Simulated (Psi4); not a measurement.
# GaH2O2 (SMILES [OH][Ga][OH]) at UHF/def2-SVPD

What is the vertical electron affinity of GaH2O2 at UHF/def2-SVPD? 

Program for the calculation: Psi4 1.11.

1 further run of the same task is left out (set aside as unsound or not needed).

## (1) The structure to begin with

GaH2O2: 5 atoms, total charge 0, spin state doublet. SMILES: `[OH][Ga][OH]`. The coordinates come from a PBE0-D4/def2-TZVP relaxation. This is one conformer, not always the lowest.

Bond lengths: O1–Ga2 1.804 Å, Ga2–O3 1.795 Å, O1–H4 0.960 Å, O3–H5 0.963 Å. Angles: O1–Ga2–O3 114.9°, Ga2–O1–H4 114.9°, Ga2–O3–H5 111.1°.

## (2) The energy at UHF/def2-SVPD

The input, job.in:

```
memory 2.2 GB

molecule system {
  0 2
  O     -0.370600     0.021600    -1.274400
  Ga    -0.311700    -0.753800     0.353600
  O      0.618200     0.154900     1.591100
  H     -0.867400    -0.464600    -1.936500
  H      0.981500     0.968200     1.224700
  units angstrom
  symmetry c1
  no_reorient
  no_com
}

set reference uhf
set puream true
set e_convergence 1e-09
set d_convergence 1e-08
set scf_type pk
set maxiter 100

result, w = energy("scf/def2-SVPD", return_wfn=True)
print_variables()
```

Launch:

```console
$ psi4 job.in job.out -n 1
```

job.out:

```text
[...]
  Running in c1 symmetry.
[...]
  Nuclear repulsion =  182.431292115847441
[...]
  Multiplicity = 2
[...]
  Nalpha       = 25
  Nbeta        = 24
[...]
    Number of basis functions: 100
[...]
   @UHF iter   1: -2072.53968501246345   -3.68267e+00   2.24345e-02 DIIS/ADIIS
[...]
   @UHF iter  16: -2073.81871747446303   -1.13687e-11   9.82795e-09 DIIS
[...]
   @S^2 Observed:                7.553237463E-01
[...]
    Orbital Energies [Eh]
    ---------------------
    Alpha Occupied:
       1A   -378.810683     2A    -48.176475     3A    -42.517637
       4A    -42.516101     5A    -42.514271     6A    -20.556293
       7A    -20.547942     8A     -6.423051     9A     -4.519443
      10A     -4.516863    11A     -4.512054    12A     -1.313466
      13A     -1.306745    14A     -1.227679    15A     -1.226913
      16A     -1.225694    17A     -1.212388    18A     -1.199805
      19A     -0.685478    20A     -0.655888    21A     -0.562166
      22A     -0.519506    23A     -0.507754    24A     -0.484040
      25A     -0.352383
    Alpha Virtual:
[...]
  @UHF Final Energy: -2073.81871747446303
   => Energetics <=
    Nuclear Repulsion Energy =            182.4312921158474410
    One-Electron Energy =               -3256.8387227964603881
    Two-Electron Energy =                1000.5887132061496914
    Total Energy =                      -2073.8187174744630283
  UHF NO Occupations:
  HONO-2 :   23  A 1.9995652
  HONO-1 :   24  A 1.9982984
[...]
 Multipole Moments:
 ------------------------------------------------------------------------------------
     Multipole            Electronic (a.u.)      Nuclear  (a.u.)        Total (a.u.)
 ------------------------------------------------------------------------------------
 L = 1.  Multiply by 2.5417464519 to convert [e a0] to [Debye]
 Dipole X            :         13.8357236          -14.3010694           -0.4653458
 Dipole Y            :         39.9996337          -40.5387828           -0.5391491
 Dipole Z            :        -24.6189007           24.1571250           -0.4617758
 Magnitude           :                                                    0.8488023
[...]
```

Run time: 5.4 s. Hardware: 1 thread of Intel Xeon Platinum 8375C at 2.90GHz (Ice Lake), shared host; peak memory 0.39 GiB.

## (3) The singlet anion: energy and gradient at HF/def2-SVPD

The input, gah2o2.py:

```python
import psi4

psi4.set_memory('2200 MB')
psi4.set_num_threads(1)
psi4.set_output_file('output.dat', False)

mol = psi4.geometry("""
-1 1
O     -0.70033250     0.04081808    -2.40826697
Ga    -0.58902763    -1.42447555     0.66820716
O      1.16822869     0.29271858     3.00674324
H     -1.63914844    -0.87796676    -3.65945464
H      1.85476619     1.82963283     2.31434758
units bohr
symmetry c1
""")

options = {'basis': 'def2-SVPD', 'puream': True, 'e_convergence': 1e-09, 'd_convergence': 1e-08, 'scf_type': 'pk'}
psi4.set_options(options)

result, w = psi4.gradient('scf', molecule=mol, return_wfn=True)
psi4.oeprop(w, 'MAYER_INDICES', 'QUADRUPOLE', 'MULLIKEN_CHARGES')
print('gradient / Eh bohr^-1')
print(result.np.round(6))
print(f'energy = {w.energy():.10f} Eh')
```

Launch:

```console
$ python gah2o2.py
```

output.dat:

```text
[...]
  Running in c1 symmetry.
[...]
  Nuclear repulsion =  182.431292315846804
[...]
  Multiplicity = 1
[...]
  Nalpha       = 25
  Nbeta        = 25
[...]
    Number of basis functions: 100
[...]
   @RHF iter   1: -2072.31945765593127   -3.46244e+00   2.31767e-02 ADIIS/DIIS
[...]
   @RHF iter  13: -2073.83728882373725   -4.54747e-12   5.41254e-09 DIIS
[...]
  @RHF Final Energy: -2073.83728882373725
   => Energetics <=
    Nuclear Repulsion Energy =            182.4312923158468038
    One-Electron Energy =               -3268.3550632904025406
    Two-Electron Energy =                1012.0864821508184832
    Total Energy =                      -2073.8372888237372536
[...]
  -Total Gradient:
     Atom            X                  Y                   Z
    ------   -----------------  -----------------  -----------------
       1        0.002048965573    -0.017699555024     0.039432304067
       2        0.030632314483     0.058031376171    -0.011461901556
       3       -0.025373996907    -0.043686249523     0.001273907224
       4       -0.011044450910    -0.009203396377    -0.017723511447
       5        0.003737167764     0.012557824755    -0.011520798289
[...]
 Multipole Moments:
 ------------------------------------------------------------------------------------
     Multipole            Electronic (a.u.)      Nuclear  (a.u.)        Total (a.u.)
 ------------------------------------------------------------------------------------
 L = 1.  Multiply by 2.5417464519 to convert [e a0] to [Debye]
 Dipole X            :         -1.0896409            1.3598249            0.2701841
 Dipole Y            :         -2.4180651            3.2045837            0.7865186
 Dipole Z            :          1.0680322           -1.6796047           -0.6115725
 Magnitude           :                                                    1.0322945
 L = 2.  Multiply by 1.3450342976 to convert [e a0^2] to [Debye ang]
 Quadrupole XX       :        -54.4825736           27.5881641          -26.8944095
 Quadrupole XY       :        -22.8359402           21.6077278           -1.2282125
[...]
  Mulliken Charges: (a.u.)
   Center  Symbol    Alpha    Beta     Spin     Total
       1     O     4.47540  4.47540  0.00000 -0.95080
       2    GA    15.31402 15.31402  0.00000  0.37196
       3     O     4.40052  4.40052  0.00000 -0.80104
       4     H     0.39859  0.39859  0.00000  0.20281
       5     H     0.41147  0.41147  0.00000  0.17707
   Total alpha = 25.00000, Total beta = 25.00000, Total charge = -1.00000
  Mayer Bond Indices:
[...]
```

Standard output:

```text
gradient / Eh bohr^-1
[[ 0.002049 -0.0177    0.039432]
 [ 0.030632  0.058031 -0.011462]
 [-0.025374 -0.043686  0.001274]
 [-0.011044 -0.009203 -0.017724]
 [ 0.003737  0.012558 -0.011521]]
energy = -2073.8372888237 Eh
```

Run time: 9 s. Hardware: 1 thread of Intel Xeon Platinum 8375C at 2.90GHz (Ice Lake), shared host; peak memory 0.39 GiB.

## (4) Summary of results

Level: UHF/def2-SVPD.

| quantity | value |
| --- | --- |
| doublet GaH2O2: total energy | -2073.81872 Eh |
| doublet GaH2O2: dipole moment | 2.16 D |
| doublet GaH2O2: HOMO energy (highest over α and β) | -9.59 eV |
| doublet GaH2O2: LUMO energy (lowest over α and β) | 0.00 eV |
| doublet GaH2O2: ⟨S²⟩ | 0.755 |
| singlet anion: total energy | -2073.83729 Eh |
| singlet anion: HOMO energy | -1.42 eV |
| singlet anion: LUMO energy | 5.93 eV |
| singlet anion: HOMO–LUMO gap (to an unbound level, set by the basis) | 7.35 eV |
| singlet anion: largest force on an atom | 3.425 eV/Å |
| vertical electron affinity (to the singlet anion) | 0.505 eV |

In words: At fixed nuclei the extra electron is bound by 0.51 eV (48.8 kJ/mol).
